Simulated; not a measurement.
# EuAl4: the cost of one run

Computed with an electronic-structure code (DFT PBE+U (U_eff = 6 eV on Eu 4f), scalar-relativistic, plane waves, PAW, unless a step's input says otherwise).

**1. The structure to begin with**

Symmetry: I4/mmm, No. 139, tetragonal system. The conventional cell has a = 4.336 Å, b = 4.336 Å, c = 11.192 Å, α = 90.00°, β = 90.00°, γ = 90.00°. Eu (site symmetry 4/mmm) is surrounded by 16 Al at 3.32 to 3.54 Å. Al (site symmetry -4m2) is surrounded by 4 Al at 2.65 Å. Al (site symmetry 4mm) is surrounded by 5 Al at 2.56 to 2.65 Å.

As a file:

```
CELL_PARAMETERS angstrom
-2.16794 2.16794 5.59596
2.16794 -2.16794 5.59596
2.16794 2.16794 -5.59596
ATOMIC_POSITIONS crystal
Eu 0.00000 0.00000 0.00000
Al 0.75000 0.25000 0.50000
Al 0.25000 0.75000 0.50000
Al 0.61422 0.61422 0.00000
Al 0.38578 0.38578 0.00000
```

Starting moments: Eu 7.00 μB.

**2. First run, at the start cell**

The input, input.yaml:

```yaml
crystal:
  lattice:
    - [-2.16793605, 2.16793605, 5.59596076]
    - [2.16793605, -2.16793605, 5.59596076]
    - [2.16793605, 2.16793605, -5.59596076]
  atoms:
    - { symbol: Eu, position: [0.0, 0.0, 0.0], spin: 7.0 }
    - { symbol: Al, position: [0.75, 0.25, 0.5] }
    - { symbol: Al, position: [0.25, 0.75, 0.5] }
    - { symbol: Al, position: [0.61421814, 0.61421814, 0.0] }
    - { symbol: Al, position: [0.38578186, 0.38578186, 0.0] }
basis:
  ecutwfc: 420
  ecutrho_ratio: 4
kpoints:
  mp_grid: { grid: [5, 5, 5] }
hamiltonian:
  xc: pbe
  hubbard: { sites: [{ species: Eu, l: f, u_eff: 6.0 }] }
scf:
  occupations: { method: gaussian, width: 0.05 }
output:
  forces: true
  stress: true
  eigenvalues: true
  populations: true
  hubbard: { sites: [{ species: Eu, l: f }] }
magnetization:
  spin_polarized: true
```

On the command line:

```bash
$ dft run input.yaml --threads 8 --pin off --max-ram 22528MiB --backend cpu --events-out ev --progress --plain --runs-dir out
```

What time and memory should one allow on 8 threads of Arm Neoverse V2, shared host?

About 3.5 s, with a peak of 0.51 GiB.
